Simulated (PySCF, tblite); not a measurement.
# C₄H₈GeO₃Si: geometry, infrared bands and NMR shifts

What infrared bands and NMR shifts should C₄H₈GeO₃Si (`C=C[C@@H]1O[SiH2]O[C](=O)[GeH2]1`) show?

Computed with tblite 0.8.0 and PySCF 2.14.0, with density-fitted response routines of our own, on a single molecule in the gas phase. Atoms count from 0, in the outputs and in this text.

### 1 The starting structure

17 atoms, charge 0, multiplicity 1; geometry from: force field or distance geometry start.

Bonds of the start (Å): C0–C1 1.33, C1–C2 1.52, C2–O3 1.41, O3–Si4 1.75, Si4–O5 1.75, O5–C6 1.40, C6–O7 1.26, C6–Ge8 1.92, Ge8–C2 1.96, C0–H9 1.09, C0–H10 1.10, C1–H11 1.07, C2–H12 1.11, Si4–H13 1.47, Si4–H14 1.47, Ge8–H15 1.55, Ge8–H16 1.54.

### 2 Relaxing the molecule with GFN2-xTB

What the job is given:

```
{"job": {"kind": "relax", "xc": "GFN2-xTB", "basis": "xTB"}, "charge": 0, "multiplicity": 1}
C     -2.931000     0.019200    -0.131800
C     -1.782500     0.066700    -0.798600
C     -0.459100    -0.052500    -0.055000
O     -0.325800     1.073500     0.789300
Si     1.011400     0.806700     1.883200
O      2.495100     0.816700     0.956400
C      2.583900     0.344100    -0.355300
O      3.714500     0.253900    -0.902200
Ge     1.007900    -0.111500    -1.352900
H     -2.970300    -0.088500     0.953700
H     -3.878300     0.097000    -0.676800
H     -1.799400     0.163400    -1.868500
H     -0.489000    -1.007200     0.520100
H      0.867400    -0.492200     2.545900
H      1.048900     1.878900     2.893700
H      0.774800     0.958900    -2.444100
H      1.124700    -1.521700    -1.966800
```

Command:

```bash
OMP_NUM_THREADS=1 python probes_run.py task.json out
```

This one command runs all jobs of the session in turn.

Standard output:

```text
step      E/eV     max force
  0    -775.86664    4.310
  1    -776.20783    4.602
  2    -776.43161    0.891
  3    -776.48702    0.806
  4    -776.54566    0.716
  5    -776.57159    0.484
  6    -776.59516    0.548
  7    -776.61954    0.530
  8    -776.65161    0.611
  9    -776.67547    0.477
 10    -776.69291    0.263
 11    -776.70223    0.221
 12    -776.70858    0.187
 13    -776.71404    0.172
 14    -776.72021    0.253
 15    -776.72731    0.240
 16    -776.73407    0.224
 17    -776.74045    0.216
 18    -776.74714    0.216
 19    -776.75403    0.277
 20    -776.76081    0.217
 21    -776.76692    0.209
 22    -776.77226    0.199
 23    -776.77731    0.196
 24    -776.78145    0.142
 25    -776.78414    0.146
 26    -776.78586    0.102
 27    -776.78715    0.091
 28    -776.78864    0.091
 29    -776.79035    0.102
 30    -776.79199    0.104
 31    -776.79337    0.097
 32    -776.79459    0.089
 33    -776.79573    0.074
 34    -776.79661    0.064
 35    -776.79710    0.046
 36    -776.79737    0.044
 37    -776.79760    0.040
 38    -776.79789    0.047
 39    -776.79820    0.051
 40    -776.79849    0.053
 41    -776.79869    0.033
 42    -776.79883    0.029
 43    -776.79893    0.034
 44    -776.79902    0.030
 45    -776.79908    0.020
 46    -776.79913    0.017
 47    -776.79919    0.017
 48    -776.79924    0.018
 49    -776.79929    0.015
 50    -776.79932    0.013
 51    -776.79935    0.014
 52    -776.79941    0.019
 53    -776.79948    0.025
 54    -776.79956    0.025
 55    -776.79964    0.023
 56    -776.79970    0.018
 57    -776.79977    0.020
 58    -776.79987    0.025
 59    -776.80002    0.030
 60    -776.80026    0.042
 61    -776.80060    0.052
 62    -776.80102    0.054
 63    -776.80145    0.063
 64    -776.80199    0.070
 65    -776.80272    0.079
 66    -776.80388    0.118
 67    -776.80551    0.147
 68    -776.80756    0.154
 69    -776.80485    0.287
 70    -776.81010    0.317
 71    -776.81188    0.147
 72    -776.81459    0.093
 73    -776.81409    0.476
 74    -776.82040    0.114
 75    -776.82435    0.110
 76    -776.83177    0.441
 77    -776.83982    0.126
 78    -776.84962    0.208
 79    -776.85342    0.679
 80    -776.86596    0.159
 81    -776.87369    0.358
 82    -776.88308    0.356
 83    -776.89149    0.223
 84    -776.89759    0.153
 85    -776.90549    0.217
 86    -776.90906    0.170
 87    -776.91138    0.126
 88    -776.91365    0.088
 89    -776.91554    0.079
 90    -776.91755    0.103
 91    -776.91911    0.110
 92    -776.92050    0.073
 93    -776.92149    0.071
 94    -776.92243    0.073
 95    -776.92358    0.077
 96    -776.92509    0.099
 97    -776.92680    0.114
 98    -776.92840    0.143
 99    -776.92974    0.095
100    -776.93067    0.072
101    -776.93118    0.067
102    -776.93165    0.053
103    -776.93198    0.051
104    -776.93234    0.049
105    -776.93272    0.041
106    -776.93303    0.033
107    -776.93323    0.029
108    -776.93344    0.032
109    -776.93366    0.031
110    -776.93388    0.028
111    -776.93400    0.024
112    -776.93407    0.024
113    -776.93419    0.026
114    -776.93437    0.033
115    -776.93458    0.032
116    -776.93475    0.025
117    -776.93487    0.026
118    -776.93498    0.029
119    -776.93513    0.036
120    -776.93535    0.045
121    -776.93565    0.047
122    -776.93597    0.043
123    -776.93624    0.043
124    -776.93640    0.031
125    -776.93649    0.027
126    -776.93655    0.019
127    -776.93659    0.015
128    -776.93661    0.010
129    -776.93662    0.008
```

Relaxation path: (not every step is listed)

```tsv
step	energy from step 0 (eV)	largest force (eV/Å)
0	0.0000	4.3102
1	-0.3412	4.6017
2	-0.5650	0.8912
3	-0.6204	0.8063
4	-0.6790	0.7157
5	-0.7050	0.4844
6	-0.7285	0.5483
7	-0.7529	0.5302
8	-0.7850	0.6112
19	-0.8874	0.2772
30	-0.9254	0.1040
41	-0.9321	0.0335
52	-0.9328	0.0186
63	-0.9348	0.0626
74	-0.9538	0.1138
85	-1.0389	0.2166
96	-1.0584	0.0986
107	-1.0666	0.0287
118	-1.0683	0.0288
124	-1.0698	0.0307
125	-1.0699	0.0266
126	-1.0699	0.0193
127	-1.0700	0.0146
128	-1.0700	0.0105
129	-1.0700	0.0079
```

Distances of close pairs at the start and the end, largest changes first:

```tsv
bond	before (Å)	after (Å)	change (Å)
O3–Si4	1.748	1.611	-0.137
Si4–O5	1.749	1.653	-0.096
C6–Ge8	1.920	2.013	+0.093
O5–C6	1.397	1.321	-0.076
C2–Ge8	1.960	2.030	+0.070
C6–O7	1.259	1.199	-0.060
Ge8–H15	1.546	1.506	-0.040
Ge8–H16	1.542	1.507	-0.035
```

The end geometry stands in the next job.

### 3 Infrared spectrum with GFN2-xTB

What the job is given:

```
{"job": {"kind": "ir", "xc": "GFN2-xTB", "basis": "xTB"}, "charge": 0, "multiplicity": 1}
C     -2.756026     0.555017    -0.308264
C     -1.877699    -0.378380    -0.627661
C     -0.514243    -0.495093    -0.042427
O     -0.353870     0.343137     1.085919
Si     0.982666     0.573266     1.955858
O      2.348427     0.680105     1.030641
C      2.523480     0.549875    -0.272211
O      3.589434     0.728688    -0.790624
Ge     0.927007     0.018462    -1.376583
H     -2.532611     1.291865     0.443819
H     -3.724347     0.604397    -0.774340
H     -2.093578    -1.127503    -1.378948
H     -0.346085    -1.539937     0.259817
H      1.296793    -0.561773     2.817047
H      0.747332     1.888041     2.515738
H      0.479298     1.175137    -2.230617
H      1.297024    -1.099996    -2.317076
```

Standard output:

```text
mode    cm-1     km/mol
  1      17.2      2.94
  2      71.2      0.59
  3      73.3      0.26
  4     110.3      4.49
  5     160.8      0.25
  6     203.5      4.32
  7     231.8      4.16
  8     263.9      4.00
  9     299.4     14.40
 10     329.3     21.79
 11     418.9     15.12
 12     429.5     43.78
 13     496.7     54.89
 14     514.7      4.55
 15     533.8      3.75
 16     580.8     46.80
 17     588.0     72.55
 18     597.2    148.50
 19     620.5      8.67
 20     699.6      5.83
 21     741.5    210.97
 22     767.2    283.78
 23     805.0     89.10
 24     833.5    124.36
 25     869.1    228.04
 26     884.1     21.85
 27     965.7     23.62
 28    1001.6     19.73
 29    1041.8    167.59
 30    1092.3     17.97
 31    1121.4     71.89
 32    1185.7    473.83
 33    1269.5     10.80
 34    1282.9      9.34
 35    1393.8      1.37
 36    1701.0     32.01
 37    1734.2    455.62
 38    1923.6    244.43
 39    2000.7    432.87
 40    2301.1    234.53
 41    2400.0    191.25
 42    2816.5     45.04
 43    3044.1     29.18
 44    3112.4      8.31
 45    3142.7     33.32
```

Which atoms move in the most intense modes:

```tsv
cm⁻¹	km/mol	atoms
742	211.0	H13 50 %, H14 29 %
767	283.8	H13 52 %, H14 41 %
869	228.0	O5 30 %, Si4 22 %, C6 15 %, C2 11 %
1186	473.8	O5 30 %, C6 29 %, O3 14 %, C2 11 %
1734	455.6	C6 58 %, O7 40 %
1924	244.4	H16 57 %, H15 42 %
2001	432.9	H15 57 %, H16 42 %
2301	234.5	H13 97 %
```

### 4 NMR shieldings: PBE0/pcSseg-1

The job, as its differences from that of step 3:

```diff
@@ -1,2 +1,2 @@
-{"job": {"kind": "ir", "xc": "GFN2-xTB", "basis": "xTB"}, "charge": 0, "multiplicity": 1}
+{"job": {"kind": "nmr", "xc": "PBE0", "basis": "pcSseg-1"}, "charge": 0, "multiplicity": 1}
 C     -2.756026     0.555017    -0.308264
```

Level: GIAO PBE0/pcSseg-1 NMR shielding, non-relativistic, gas phase.

Standard output:

```text
coarse grid: 69864 points
cycle   1  E = -2748.0785989054  dE =  9.155e-01  |g| = 1.417e+00  |ddm| = 4.033e+00
cycle   2  E = -2747.3849909571  dE =  6.936e-01  |g| = 2.345e+00  |ddm| = 2.529e+00
cycle   3  E = -2748.3204459678  dE = -9.355e-01  |g| = 4.742e-01  |ddm| = 1.960e+00
cycle   4  E = -2748.3568745283  dE = -3.643e-02  |g| = 1.649e-01  |ddm| = 3.555e-01
cycle   5  E = -2748.3612089327  dE = -4.334e-03  |g| = 4.663e-02  |ddm| = 1.316e-01
cycle   6  E = -2748.3615622801  dE = -3.533e-04  |g| = 1.083e-02  |ddm| = 3.589e-02
cycle   7  E = -2748.3615814612  dE = -1.918e-05  |g| = 3.396e-03  |ddm| = 1.035e-02
cycle   8  E = -2748.3615839330  dE = -2.472e-06  |g| = 1.255e-03  |ddm| = 3.389e-03
final grid: 146400 points
cycle   9  E = -2748.3615401067  dE =  6.467e-07  |g| = 2.200e-03  |ddm| = 3.557e-03
cycle  10  E = -2748.3615375162  dE =  2.591e-06  |g| = 4.055e-03  |ddm| = 4.609e-03
cycle  11  E = -2748.3615412134  dE = -3.697e-06  |g| = 3.554e-04  |ddm| = 2.900e-03
cycle  12  E = -2748.3615412373  dE = -2.384e-08  |g| = 5.690e-05  |ddm| = 2.680e-04
cycle  13  E = -2748.3615412379  dE = -6.676e-10  |g| = 1.160e-05  |ddm| = 4.848e-05
converged SCF energy = -2748.3615412379

GIAO shielding tensors (ppm)
atom      isotropic    diamagn.    paramagn.     s11        s22        s33       span
  0 C       69.599     252.988    -183.389    -42.931     70.370    181.358    224.289
  1 C       43.479     257.388    -213.909    -77.509     59.871    148.074    225.583
  2 C      111.216     247.073    -135.857     78.353    106.302    148.993     70.640
  3 O      281.639     399.450    -117.811    216.920    284.828    343.169    126.249
  4 Si     379.799     881.393    -501.594    349.024    389.446    400.927     51.903
  5 O       66.810     399.637    -332.827   -134.197    137.642    196.986    331.183
  6 C       12.431     253.025    -240.595    -93.439     55.978     74.754    168.193
  7 O     -226.259     399.142    -625.401   -623.901   -273.005    218.129    842.030
  8 Ge    1527.413    2757.768   -1230.355   1411.541   1500.516   1670.182    258.641
  9 H       25.800      32.030      -6.230     22.364     23.949     31.088      8.724
 10 H       26.145      27.803      -1.658     23.444     25.296     29.694      6.250
 11 H       25.545      30.661      -5.115     23.560     24.686     28.390      4.830
 12 H       26.438      31.745      -5.307     23.236     25.431     30.648      7.412
 13 H       26.332      29.545      -3.213     22.791     24.040     32.166      9.375
 14 H       26.596      29.760      -3.163     22.584     24.308     32.897     10.314
 15 H       27.624      30.068      -2.445     21.761     23.282     37.828     16.067
 16 H       27.274      29.889      -2.615     21.013     22.256     38.553     17.539
```

Run time: 93 s. Hardware: 1 thread of Arm Neoverse N1, shared host; peak memory 1 GiB.

Shifts follow as δ = σ(reference) − σ, with reference shieldings (ppm) from runs at the same level and on the same kind of geometry: 1H TMS 31.72, 13C TMS 186.9, 29Si TMS 349.2, 17O H2O 336.1, 73Ge GeMe4 1331. The references are single molecules in the gas phase, so shifts against H2O, NH3, PH3, H3PO4 or CFCl3 are not on the usual liquid scales and can be off by tens of ppm.

```tsv
atoms	environment	σ (ppm)	δ (ppm)
C6	carbonyl carbon	12.4	174.5
C1	alkene CH	43.5	143.4
C0	terminal =CH2 carbon	69.6	117.3
C2	allylic sp3 CH bonded to Ge and O	111.2	75.7
H11	hydrogen on an alkene CH	25.55	6.17
H9	hydrogen on a terminal =CH2 carbon	25.80	5.92
H10	hydrogen on a terminal =CH2 carbon	26.14	5.57
H13	hydrogen on a silicon bonded to 2 O, in a 6-membered ring	26.33	5.38
H12	hydrogen on an allylic sp3 CH bonded to Ge and O	26.44	5.28
H14	hydrogen on a silicon bonded to 2 O, in a 6-membered ring	26.60	5.12
H16	hydrogen on a germanium bonded to 2 C, in a 6-membered ring	27.27	4.44
H15	hydrogen on a germanium bonded to 2 C, in a 6-membered ring	27.62	4.09
O7	carbonyl oxygen	-226.3	562.3
O5	oxygen bonded to C, Si, in a 6-membered ring	66.8	269.3
O3	oxygen bonded to C, Si, in a 6-membered ring	281.6	54.4
Si4	silicon bonded to 2 O, 2 H, in a 6-membered ring	379.8	-30.6
Ge8	germanium bonded to 2 C, 2 H, in a 6-membered ring	1527	-196
```

The run also stored atomic charges by several schemes (e):

```tsv
atoms	Mulliken	IAO	Hirshfeld	ESP fit
C0	-0.11	-0.32	-0.11	-0.40
C1	-0.23	-0.15	-0.06	-0.22
C2	-0.10	-0.13	-0.02	0.18
O3	-0.62	-0.64	-0.21	-0.38
Si4	1.01	1.20	0.47	0.68
O5	-0.55	-0.57	-0.19	-0.42
C6	0.27	0.33	0.13	0.57
O7	-0.35	-0.41	-0.25	-0.47
Ge8	0.38	0.52	0.32	0.11
```

Mayer bond orders: C0–C1 1.97, C1–C2 1.03, C2–O3 0.82, O3–Si4 1.01, Si4–O5 0.86, O5–C6 1.00, C6–O7 1.95, C6–Ge8 0.85, Ge8–C2 0.85.

Ring of atoms C2, O3, Si4, O5, C6, Ge8: NICS(0) -0.8, NICS(1) -0.5, NICS(1)zz 3.5 ppm (means of both faces).

### 5 Results

| quantity | value |
| --- | --- |
| strongest single infrared mode (GFN2-xTB) | 1186 cm⁻¹, 474 km/mol |
| zero-point energy (GFN2-xTB) | 66.7 kcal/mol |
| 13C shifts against TMS (PBE0/pcSseg-1) | 174.5, 143.4, 117.3, 75.7 ppm |
| 1H shifts against TMS (PBE0/pcSseg-1) | 6.17, 5.92, 5.57, 5.38, 5.28, 5.12, 4.44, 4.09 ppm |
| 17O shifts against H2O (PBE0/pcSseg-1) | 562.3, 269.3, 54.4 ppm |
| 29Si shifts against TMS (PBE0/pcSseg-1) | -30.6 ppm |
| 73Ge shifts against GeMe4 (PBE0/pcSseg-1) | -196 ppm |

What this shows: The optimisation took 129 steps and gained 1.070 eV; among the close pairs (by a distance rule), O3–Si4 changed most, from 1.748 to 1.611 Å. No mode is imaginary among the 45: a minimum at this level. The strongest single mode, at 1186 cm⁻¹, is carried by O5, C6, O3, C2. Unscaled tight-binding wavenumbers are off by several per cent, some by more. Its intensities can rank the bands wrongly. The most deshielded hydrogen is H11 (hydrogen on an alkene CH), at 6.17 ppm: a vinylic proton, deshielded by the sp2 carbon and the C=C anisotropy. At PBE0/pcSseg-1: Shielding is most anisotropic at O7 (span 842 ppm, paramagnetic term -625 ppm). Spin-orbit coupling is left out, which matters for shieldings and couplings at and beside the heavy atoms.
